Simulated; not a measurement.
# CH5FGeN2: ladder of methods at one geometry

A script is to give a ladder of methods at one geometry; the system is CH5FGeN2. SMILES: N[C]1(F)[NH][GeH2]1.

All numbers are computed with an electronic-structure code through its Python package. The levels of theory stand in the script.

## Step 1: The structure

Bond lengths: N1–C2 1.396 Å, C2–F3 1.357 Å, C2–N4 1.379 Å, C2–Ge5 1.922 Å, N4–Ge5 1.889 Å, N1–H6 1.068 Å, N1–H7 1.030 Å, N4–H8 1.021 Å, Ge5–H9 1.523 Å, Ge5–H10 1.531 Å. Angles (14 of 18 angles, heavy atoms first): N1–C2–F3 115.7°, N1–C2–N4 116.3°, N1–C2–Ge5 116.6°, F3–C2–N4 113.4°, F3–C2–Ge5 118.5°, N4–C2–Ge5 67.5°, C2–N4–Ge5 70.1°, C2–Ge5–N4 42.4°, C2–N1–H6 111.2°, C2–N1–H7 111.1°, C2–N4–H8 111.8°, Ge5–N4–H8 108.6°, C2–Ge5–H9 116.6°, C2–Ge5–H10 116.3°.

No structure file is read: the coordinates are typed or built in the script.

## Step 2: Script

The input, ch5fgen2.py:

```python
from pathlib import Path

import dft as az
import numpy as np

GEOMETRY = """
N    -0.91570    0.79540    0.97900
C     0.03290   -0.09870    0.48070
F     0.92600   -0.57500    1.38460
N    -0.43400   -1.06250   -0.38760
Ge    0.62350    0.19100   -1.32520
H    -0.45370    1.68940    1.33590
H    -1.41420    0.39450    1.78630
H     0.09160   -1.93420   -0.30540
H     1.89830   -0.52620   -1.74810
H    -0.27150    1.07520   -2.19720
"""


def main() -> None:
    system = az.Crystal.molecule()
    for line in GEOMETRY.strip().splitlines():
        symbol, *xyz = line.split()
        system = system.atom(symbol, [float(v) for v in xyz])

    calc = system.calculation().basis(gaussian="def2-SVP")

    print("functional    E (Ha)        dipole (D)   HOMO (eV)  LUMO (eV)")
    for name in ["r2scan0", "pbe", "r2scan", "lda", "b3lyp"]:
        report = calc.functional(name).forces().orbitals().run(threads=1, pin="off", runs_dir="runs").report
        lines = Path(report["orbitals_path"]).read_text().splitlines()
        field_of = lambda key: [line.split("=")[1].strip() for line in lines if line.startswith(key)]
        orbitals = [(27.211386 * float(e), s, float(n)) for e, s, n in zip(field_of("Ene="), field_of("Spin="), field_of("Occup="))]
        homo = max(e for e, _, n in orbitals if n > 0.5)
        lumo = min(e for e, _, n in orbitals if n < 0.5)
        dipole = 4.803205 * np.linalg.norm(report["charge_distribution"]["dipole_moment_e_ang"])
        print(f"{name:10s} {report['free_energy_ev'] / 27.211386246:14.6f} {dipole:9.3f} {homo:11.3f} {lumo:10.3f}")


if __name__ == "__main__":
    main()
```

## Step 3: The calls as engine input

The package turns the script's settings into the engine's input (first run):

```yaml
crystal:
  periodic: [false, false, false]
  atoms:
    - { symbol: "N", position_ang: [-0.9157, 0.7954, 0.979] }
    - { symbol: C, position_ang: [0.0329, -0.0987, 0.4807] }
    - { symbol: F, position_ang: [0.926, -0.575, 1.3846] }
    - { symbol: "N", position_ang: [-0.434, -1.0625, -0.3876] }
    - { symbol: Ge, position_ang: [0.6235, 0.191, -1.3252] }
    - { symbol: H, position_ang: [-0.4537, 1.6894, 1.3359] }
    - { symbol: H, position_ang: [-1.4142, 0.3945, 1.7863] }
    - { symbol: H, position_ang: [0.0916, -1.9342, -0.3054] }
    - { symbol: H, position_ang: [1.8983, -0.5262, -1.7481] }
    - { symbol: H, position_ang: [-0.2715, 1.0752, -2.1972] }
basis:
  gaussian:
    orbitals: def2-SVP
hamiltonian:
  xc: r2scan0
output:
  orbitals: {}
  forces: true
```

## Step 4: Running it

Launch:

```console
> python ch5fgen2.py
```

What it wrote:

```text
functional    E (Ha)        dipole (D)   HOMO (eV)  LUMO (eV)
r2scan0      -2326.764957     1.332      -6.245     -0.173
pbe          -2326.364235     1.163      -4.868     -1.031
r2scan       -2326.820164     1.197      -5.143     -0.892
lda          -2321.907647     1.185      -4.996     -1.179
b3lyp        -2326.990488     1.277      -5.829     -0.495
```

Run time: 37 s. Hardware: 1 thread of Arm Neoverse V1, shared host; peak memory 0.35 GiB.

## Step 5: Inputs of later runs

The engine's inputs for some of the other runs:

Run 2, against run 1:

```diff
@@ -18 +18 @@
-  xc: r2scan0
+  xc: pbe
```

Run 3, against run 1:

```diff
@@ -18 +18 @@
-  xc: r2scan0
+  xc: r2scan
```

Run 4, against run 1:

```diff
@@ -18 +18 @@
-  xc: r2scan0
+  xc: lda
```

## Step 6: The runs side by side

One row for each of the 5 runs:

```tsv
run	functional	energy (eV)	SCF cycles	CPU time (s)
1	r2scan0	-63314.4999	19	13
2	pbe	-63303.5957	20	4.3
3	r2scan	-63316.0022	21	9.8
4	lda	-63182.3258	20	2.7
5	b3lyp	-63320.6370	19	6.7
```

Totals under unlike functionals or potentials can't be compared directly.

The fields below are those of run 1.

## Step 7: Orbitals and fields

The fields below are evaluated on a grid from the run's orbitals.

Frontier orbitals at r2SCAN0/def2-SVP, with the share of their density that lies nearest to each atom:

```tsv
orbital	energy (eV)	lies on
HOMO-1	-8.17	N1 69 %; F3 8 %; H6, H7 about 7 % each
HOMO	-6.24	N4 33 %; Ge5 25 %; C2 17 %
LUMO	-0.17	Ge5 31 %; H9, H10 about 16 % each; C2 16 %
```

ELF in a plane through or near 4 of the atoms.

Ten even steps from ' ' (0.00) to '@' (1.00):
```
                                                        
                                                        
                ::----::                                
            ..++%%@@@@%%**..                            
            ++%%@@@@@@@@@@::                            
            **@@@@@@@@@@@@..      ::::..                
            ==##@@@@@@@@##    --##%%##++..              
            ::++####**==::    ++@@@@%%##::              
            ::------::::..    ==%%@@%%##++--..          
          ..::--------====::..::++##%%%%@@%%**          
          ....::==++##%%++++##--::::##@@@@@@%%..        
              ....--****::==##++::  --##@@@@**          
                  ::##@@%%**++--..    ::==--            
                  ++@@@@@@**--                          
                  ++@@@@@@++..                          
                  ..++****..                            
                                                        
                                                        
                                                        
                                                        
```
The map spans 10.2 Å across and 9.1 Å up, centred on the molecule. Atoms in the plane (x, y in Å): N4 (-0.4, -0.7), H7 (2.3, -0.1), H8 (-0.9, -1.6), H10 (-1.4, 1.9).

On the surface of density 0.002 e/bohr³ the electrostatic potential runs from -1.87 V near N4 to 1.54 V near H6.

## Step 8: Summary of results

| quantity | value |
| --- | --- |
| runs compared | 5 |
| HOMO-LUMO gap of the mean field (r2SCAN0/def2-SVP) | 6.07 eV |

All 5 runs converged (19 to 21 cycles). The geometry is a force-field or estimated start, not a minimum of this method, and the basis set is short of its limit. A lower total doesn't mark the better method: functionals have no common bound, and MP2 and coupled cluster aren't variational. b3lyp holds the VWN-RPA fit, as in Gaussian; the form of ORCA and Turbomole is b3lyp5. Levels such as HOMO and LUMO are orbital energies: with these approximate functionals they aren't the ionisation energy and electron affinity, and their gap isn't the fundamental gap.
